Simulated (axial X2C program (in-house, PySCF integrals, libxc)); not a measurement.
# SeP: bond curves with and without spin–orbit coupling

What are the state, bond length, wavenumber and bond energy of SeP, and what does spin–orbit coupling change?

Program: an in-house X2C program for linear molecules on PySCF integrals. Level of theory: all-electron X2C, Se dyall-cv3z, P dyall-v3z. These are calculated values, not measurements.

**1. Input**

task.json

```json
{"zs": [34, 15], "q": 0, "bas": ["dyall-cv3z", "dyall-v3z"], "levels": ["PBE0", "HF", "BP86"], "cc": true, "r0": 2.09, "thr": -2.0, "nmax": 90, "npts": 10, "nst": 2, "ntry": 6}
```

Keys: zs atomic numbers; q charge; bas basis sets; levels methods (HF also brings MP2); cc coupled cluster on or off; r0 starting distance in Å; thr threshold in hartree for freezing inner shells (an s shell follows its p shell); nmax most natural virtual spinors; npts points asked for on the curve; nst determinants followed; ntry starts of the search.

Launch:

```
$ python so2c.py task.json out
```

Spin-free means the one-electron spin-free X2C Hamiltonian; two-component (2c) means X2C with spin–orbit coupling and atomic mean-field two-electron Coulomb and Gaunt terms. Basis: Se dyall-cv3z contracted to [8s9p6d4f1g], P dyall-v3z contracted to [8s7p2d1f]; Gaussian nuclei, density fitting. Masses: Se 79.917 u, P 30.974 u.

Notation: σ, π±, δ± give the projection m of an orbital's angular momentum (0, ±1, ±2), α and β its spin, Λ and M_S the sums; ω is the projection of a spinor's total angular momentum and Ω the sum. Logs are in hartree.

The results follow Hamiltonian by Hamiltonian and level by level.

**2. Which state to follow**

Determinants are compared with PBE0 at 2.090 Å.

Spin-free determinants:

```
ΔE (eV)             state                                  open shells
   0.00  M_S = 1/2, Λ = 1                    beyond closed shells: π+α
   1.96  M_S = 3/2, Λ = 1  beyond closed shells: 2 × π+α, π+β, 2 × π-α
   2.75  M_S = 3/2, Λ = 0           beyond closed shells: σα, π+α, π-α
   3.05  M_S = 1/2, Λ = 1  beyond closed shells: π+α, 2 × π+β, 2 × π-α
   3.05  M_S = 1/2, Λ = 3  beyond closed shells: 2 × π+α, 2 × π+β, π-α
```

Two-component determinants:

```tsv
ΔE (eV)	state	open shells
0.00	Ω = 1/2	excess of +ω over −ω: ω = 1/2
0.13	Ω = 3/2	excess of +ω over −ω: ω = 3/2
1.94	Ω = 5/2	excess of +ω over −ω: ω = -1/2, 2 × ω = 3/2
2.11	Ω = 1/2	excess of +ω over −ω: 2 × ω = -1/2, ω = 3/2
2.94	Ω = 3/2	excess of +ω over −ω: ω = 3/2
3.03	Ω = 7/2	excess of +ω over −ω: ω = 1/2, 2 × ω = 3/2
3.20	Ω = 5/2	excess of +ω over −ω: 2 × ω = 1/2, ω = 3/2
```

**3. PBE0, spin-free**

State followed: M_S = 1/2, Λ = 1 (beyond closed shells: π+α). The scan is laid around 2.038 Å, a first estimate of the minimum, and this SCF restarts from the orbitals of the search.

Output at 2.038 Å:

```text
spin-free X2C-1e  PBE0
basis functions 148  fitting functions 881  grid points 5077
iter        total energy     max residual
   1      -2769.877723635     3.32e+00
   2      -2771.711938887     1.68e-02
   3      -2771.713273848     2.05e-02
   4      -2771.720513473     1.42e-03
   5      -2771.720562168     7.37e-04
   6      -2771.720551535     1.12e-03
   7      -2771.720576246     1.31e-04
   8      -2771.720577116     9.30e-05
   9      -2771.720577976     5.15e-05
  10      -2771.720578628     1.26e-05
  11      -2771.720578642     2.11e-06
  12      -2771.720578642     4.87e-07
converged
one-electron -4117.06872988  Coulomb 1324.46299428  exact exchange -27.37882234  xc functional -84.16015101  nuclear repulsion 132.42413031
```

Along the bond, energies from the lowest point:

```csv
R (Å),E (eV),μ (D),HOMO (eV),LUMO (eV),iterations
1.773,1.4188,-0.38,-4.95,-3.04,12
1.855,0.5817,-0.21,-5.19,-3.29,12
1.916,0.2259,-0.08,-5.37,-3.47,12
1.977,0.0454,0.05,-5.54,-3.64,12
2.038,0.0000,0.19,-5.70,-3.81,12
2.109,0.0749,0.35,-5.88,-3.99,12
2.181,0.2487,0.51,-6.04,-4.17,12
2.272,0.5600,0.70,-6.21,-4.33,13
2.385,0.9864,0.82,-6.33,-4.41,13
2.547,1.5884,0.96,-6.45,-4.40,13
```

Dipoles are positive if P is the positive end.

Outer orbitals at the reference distance:

```json
{"symmetry": "σα", "occupied": "yes", "ε (eV)": "-21.15", "atomic character": "59% Se s, 24% P s, 9% P p"}
{"symmetry": "σβ", "occupied": "yes", "ε (eV)": "-20.88", "atomic character": "60% Se s, 21% P s, 10% P p"}
{"symmetry": "σα", "occupied": "yes", "ε (eV)": "-15.38", "atomic character": "49% P s, 21% Se s, 20% Se p"}
{"symmetry": "σβ", "occupied": "yes", "ε (eV)": "-14.54", "atomic character": "49% P s, 23% Se p, 19% Se s"}
{"symmetry": "σα", "occupied": "yes", "ε (eV)": "-9.39", "atomic character": "43% P p, 41% Se p, 10% P s"}
{"symmetry": "π+α", "occupied": "yes", "ε (eV)": "-9.15", "atomic character": "55% Se p, 42% P p, 2% P d"}
{"symmetry": "σβ", "occupied": "yes", "ε (eV)": "-9.07", "atomic character": "43% P p, 38% Se p, 13% P s"}
{"symmetry": "π-α", "occupied": "yes", "ε (eV)": "-8.72", "atomic character": "56% Se p, 39% P p, 3% P d"}
{"symmetry": "π-β", "occupied": "yes", "ε (eV)": "-8.36", "atomic character": "65% Se p, 30% P p, 3% P d"}
{"symmetry": "π+β", "occupied": "yes", "ε (eV)": "-8.36", "atomic character": "65% Se p, 30% P p, 3% P d"}
{"symmetry": "π+α", "occupied": "yes", "ε (eV)": "-5.70", "atomic character": "52% P p, 39% Se p, 4% Se d"}
{"symmetry": "π-α", "occupied": "no", "ε (eV)": "-3.81", "atomic character": "54% P p, 36% Se p, 5% Se d"}
{"symmetry": "π+β", "occupied": "no", "ε (eV)": "-3.04", "atomic character": "62% P p, 28% Se p, 5% Se d"}
{"symmetry": "π-β", "occupied": "no", "ε (eV)": "-3.04", "atomic character": "62% P p, 28% Se p, 5% Se d"}
{"symmetry": "σα", "occupied": "no", "ε (eV)": "0.19", "atomic character": "35% P p, 23% Se p, 19% P d"}
```

PBE0 fields in the half plane through the axis: z from -2.4 to 4.2 Å across, distance from the axis 0.15 to 2.25 Å upwards; Se lies at z = 0 and P at z = 2.038 Å; the ELF is damped to zero where the density is low.

log10 density (e/bohr³). Ten even steps from '0' (-4.63 ) to '9' (1.42 ):
```
00111222222222222221100
01122233333333333322110
01223334444434443333211
11233444444444444443321
12234455555555555544322
12344556665555555554332
12345567776666666554432
22345568986666897655432
```

ELF. Ten even steps from '0' (0.00 ) to '9' (0.92 ):
```
00000112210000111100000
00001244432111234431000
00013566654323467664200
00135788876545688886410
00247898877666899998620
00258885346777558999741
01368832523783021899751
01368728281780975399852
```

Re = 2.032 Å, ωe = 586 cm⁻¹, ωexe = 1.89 cm⁻¹, Be = 0.183 cm⁻¹, De = 3.75 eV, μ = 0.17 D.

**4. HF, spin-free**

The SCF at the reference distance of 2.038 Å:

```text
spin-free X2C-1e  HF
basis functions 148  fitting functions 881  grid points 5077
iter        total energy     max residual
   1      -2769.696894643     1.58e-01
   2      -2769.720005331     7.47e-03
   3      -2769.721116676     5.01e-03
   4      -2769.721609692     2.28e-03
   5      -2769.721915664     1.83e-03
   6      -2769.722263803     2.09e-03
   7      -2769.722419648     2.23e-03
   8      -2769.721841646     1.98e-03
   9      -2769.719834998     1.52e-03
  10      -2769.719691817     1.46e-03
  11      -2769.717422523     4.05e-03
  12      -2769.721656220     2.01e-03
  13      -2769.721691587     2.41e-03
  14      -2769.719567296     2.65e-03
  15      -2769.720106642     2.08e-03
  16      -2769.719867413     2.13e-03
  17      -2769.719771732     2.02e-03
  18      -2769.719820761     1.95e-03
  19      -2769.719200829     2.48e-03
  20      -2769.719241241     2.87e-03
  21      -2769.718745231     3.11e-03
  22      -2769.718892849     2.89e-03
  23      -2769.696894643     2.26e-01
  24      -2769.720008241     7.70e-03
  25      -2769.721143784     1.51e-02
  26      -2769.721769459     4.31e-03
  27      -2769.722216351     6.43e-03
  28      -2769.723383195     1.59e-02
  29      -2769.724242819     2.56e-02
  30      -2769.725632275     1.68e-02
  31      -2769.727358950     2.83e-03
  32      -2769.727460469     2.08e-03
  33      -2769.727488042     7.32e-04
  34      -2769.727492794     1.44e-04
  35      -2769.727493211     6.14e-05
  36      -2769.727493262     2.36e-05
  37      -2769.727493271     1.39e-05
  38      -2769.727493273     3.85e-06
  39      -2769.727493273     2.75e-06
converged
one-electron -4116.80072434  Coulomb 1324.30589406  exact exchange -109.65679330  xc functional 0.00000000  nuclear repulsion 132.42413031
```

Re = 2.106 Å, ωe = 410 cm⁻¹, Be = 0.1702 cm⁻¹, De = 1.20 eV, μ = 0.38 D. ⟨S²⟩ = 1.31 against 0.75 for a pure state, so this determinant mixes spins.

**5. BP86, spin-free**

Output at 2.038 Å:

```text
spin-free X2C-1e  BP86
basis functions 148  fitting functions 881  grid points 5077
iter        total energy     max residual
   1      -2772.507245287     7.80e-02
   2      -2772.510592982     7.50e-03
   3      -2772.498062364     2.46e-02
   4      -2772.510930054     5.39e-03
   5      -2772.511464122     7.01e-04
   6      -2772.511475141     1.41e-04
   7      -2772.511475633     5.57e-05
   8      -2772.511475767     6.93e-06
   9      -2772.511475777     1.49e-06
  10      -2772.511475777     5.41e-07
converged
one-electron -4116.98774306  Coulomb 1324.36864152  exact exchange 0.00000000  xc functional -112.31650454  nuclear repulsion 132.42413031
```

Re = 2.061 Å, ωe = 545 cm⁻¹, ωexe = 1.62 cm⁻¹, Be = 0.1777 cm⁻¹, De = 4.22 eV, μ = 0.08 D.

**6. MP2 and beyond, spin-free**

Correlated methods: 11 electrons correlated (frozen shells, counted by type: Se 3 s, 2 p, 1 d; P 2 s, 1 p), 183 virtual spinors in MP2, 90 natural virtuals in coupled cluster.

Output of the correlated part at 2.038 Å:

```text
correlated 11  virtual 183  natural virtual 90  E(MP2) -0.252997865  MP2 remainder -0.006556117
iter   CCSD correlation   residual
   1     -0.265144791   1.42e-01
   2     -0.275666658   7.63e-02
   3     -0.280679215   5.14e-02
   4     -0.284828606   3.45e-02
   5     -0.285966973   1.34e-02
   6     -0.286377036   5.60e-03
   7     -0.286519439   1.93e-03
   8     -0.286484471   8.71e-04
   9     -0.286495330   4.36e-04
  10     -0.286488526   2.18e-04
  11     -0.286489906   9.02e-05
  12     -0.286490689   3.46e-05
  13     -0.286490475   1.50e-05
  14     -0.286490737   6.55e-06
  15     -0.286490832   2.91e-06
  16     -0.286490970   1.68e-06
  17     -0.286491060   8.31e-07
  18     -0.286491088   3.80e-07
  19     -0.286491103   1.88e-07
(T) -0.017558574  T1 0.1008  D1 0.2368  max T2 0.121
```

T1 in the output is the amplitude norm over the root of the electron number; divide by √2 for the Lee–Taylor value.

MP2: No constants are quoted: the reference is strongly spin-contaminated.

CCSD: Re = 2.029 Å, ωe = 583 cm⁻¹, ωexe = 2.95 cm⁻¹, Be = 0.1835 cm⁻¹, De = 3.07 eV. T1 at Re = 0.070 (Lee–Taylor, the printed value over √2).

CCSD(T): Re = 2.033 Å, ωe = 588 cm⁻¹, ωexe = 2.09 cm⁻¹, Be = 0.1827 cm⁻¹, De = 3.34 eV. T1 at Re = 0.071 (Lee–Taylor, the printed value over √2).

**7. A higher determinant, spin-free**

State: M_S = 3/2, Λ = 1 (beyond closed shells: 2 × π+α, π+β, 2 × π-α).

Output at the reference distance:

```text
spin-free X2C-1e  PBE0
basis functions 148  fitting functions 881  grid points 5077
iter        total energy     max residual
   1      -2769.765481392     3.35e+00
   2      -2771.630286202     1.63e-02
   3      -2771.632265428     2.02e-02
   4      -2771.638518589     1.51e-03
   5      -2771.638572071     4.84e-04
   6      -2771.638575652     1.87e-04
   7      -2771.638576079     7.00e-05
   8      -2771.638576136     2.43e-05
   9      -2771.638576150     7.97e-06
  10      -2771.638576152     1.43e-06
  11      -2771.638576152     1.66e-07
converged
one-electron -4116.62823547  Coulomb 1324.17569071  exact exchange -27.40715555  xc functional -84.20300615  nuclear repulsion 132.42413031
```

```
R (Å)  E above the lowest PBE0 point (eV)
1.773                               5.322
1.855                               3.919
1.916                               3.170
1.977                               2.621
2.038                               2.231
2.109                               1.935
2.181                               1.768
2.272                               1.697
2.385                               1.761
```

No constants are quoted: too few points lie around the minimum for a second fit to confirm the first.

**8. The spin-free curves together**

Energy (eV) of the followed determinant, spin-free, from each level's lowest point:

```
R (Å)   PBE0     HF  MP2 (spin-contaminated)   CCSD  CCSD(T)   BP86
1.773  1.419  1.499                    1.148    n/a      n/a  1.607
1.855  0.582  0.681                    0.284  0.595    0.631  0.718
1.916  0.226  0.338                    0.000  0.221    0.242  0.319
1.977  0.045  0.139                    0.011  0.040    0.049  0.093
2.038  0.000  0.035                    0.111  0.000    0.000  0.000
2.109  0.075  0.000                    0.263  0.076    0.072  0.019
2.181  0.249  0.035                    0.437  0.240    0.240  0.139
2.272  0.560  0.154                    0.681  0.518    0.537  0.392
2.385  0.986  0.372                    1.000    n/a      n/a  0.794
2.547  1.588  0.730                    1.521    n/a      n/a  1.443
```

(Part 1 of 2 ends here.)

Cost: 13 timed runs behind this (inputs of 2 atoms) took 2.3 to 46 s of wall time each (median 7.1 s), on one thread of Arm Neoverse V1. The hosts were shared with other jobs.
